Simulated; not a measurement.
# ScGaTe3: one candidate of a structure search

The task: take a trial cell of ScGaTe3 to zero force and stress.

Computed with an electronic-structure code (DFT PBE, scalar-relativistic, plane waves, PAW, unless a step's input says otherwise).

## (1) Starting point

Symmetry: Cmmm, No. 65, orthorhombic system. The conventional cell has a = 4.888 Å, b = 8.073 Å, c = 7.158 Å, α = 90.00°, β = 90.00°, γ = 90.00°. Around Sc (site symmetry mmm) lie 2 Ga at 2.44 Å. Ga (site symmetry mmm) is surrounded by 2 Sc at 2.44 Å. Te (site symmetry m2m) is surrounded by 3 Te at 2.35 to 2.53 Å. Te (site symmetry mmm) is surrounded by 2 Te at 2.35 Å.

Coordinates:

```cif
data_structure
_symmetry_space_group_name_H-M 'Cmmm'
_symmetry_Int_Tables_number 65
_cell_length_a 4.8883
_cell_length_b 8.0728
_cell_length_c 7.1585
_cell_angle_alpha 90.000
_cell_angle_beta 90.000
_cell_angle_gamma 90.000
_cell_volume 282.49
loop_
_atom_site_label
_atom_site_type_symbol
_atom_site_symmetry_multiplicity
_atom_site_Wyckoff_symbol
_atom_site_fract_x
_atom_site_fract_y
_atom_site_fract_z
_atom_site_occupancy
Sc1 Sc 2 b 0.50000 0.00000 0.00000 1
Ga1 Ga 2 a 0.00000 0.00000 0.00000 1
Te1 Te 4 j 0.50000 0.29099 0.50000 1
Te2 Te 2 c 0.50000 0.00000 0.50000 1
```

Recipe of the guess: random cell by space group and Wyckoff sites (Cmmm, No. 65). Lengths come from tabulated atomic sizes and are only a guess.

## (2) The guess as it stands, on a coarse mesh

Contents of input.yaml:

```yaml
crystal:
  lattice:
    - [2.44413508, -4.03638978, 0.0]
    - [2.44413508, 4.03638978, 0.0]
    - [0.0, 0.0, 7.15845015]
  atoms:
    - { symbol: Sc, position: [0.5, 0.5, 0.0] }
    - { symbol: Ga, position: [0.0, 0.0, 0.0] }
    - { symbol: Te, position: [0.20901375, 0.79098625, 0.5] }
    - { symbol: Te, position: [0.79098625, 0.20901375, 0.5] }
    - { symbol: Te, position: [0.5, 0.5, 0.5] }
basis:
  ecutwfc: 420
kpoints:
  mp_grid: { grid: [4, 4, 4] }
hamiltonian:
  xc: pbe
scf:
  occupations: { method: gaussian, width: 0.1 }
  lower_state_search: "off"
output:
  forces: true
  stress: true
  eigenvalues: true
```

On the command line:

```console
$ dft run input.yaml --threads 1 --pin off --max-ram 2560MiB --backend cpu --events-out ev --progress --plain --runs-dir out
```

The program printed, cut to the lines that bear on the results:

```text
[...]
SCF converged after 9 iterations
Free energy (F): -26848.353398 eV
[...]
E sigma→0 (E₀):  -26848.337574 eV
Entropy (-TS):   -0.031649 eV (-6.330 meV/atom)
Fermi energy:    9.551205 eV
[...]
--- Forces (eV/Å), atoms counted from 1 ---
  atom   1  Sc    -0.00000000     0.00000000     0.00000000
  atom   2  Ga     0.00000000     0.00000000     0.00000000
  atom   3  Te     0.00000000    10.09910929     0.00000000
  atom   4  Te     0.00000000   -10.09910929     0.00000000
  atom   5  Te    -0.00000000     0.00000000     0.00000000
[...]
--- Stress (GPa, compression-positive) ---
       54.990915       0.000000       0.000000
        0.000000      52.458716       0.000000
        0.000000       0.000000      -5.362980
  P = ⅓ Tr σ = 34.0289 GPa (340.289 kbar)
--- Band table (eV; the first three rows and the last of 21) ---
[...]
```

It took 17 s on 1 thread of Intel Xeon at 2.50GHz (Skylake/Cascade Lake), shared host; peak memory 0.47 GiB.

The probe gives pressure 34.0 GPa, largest force 10.10 eV/Å, gap on this mesh none (metal). A guess like this is first relaxed loosely on the coarse mesh.

(Part 1 of 3 ends here.)
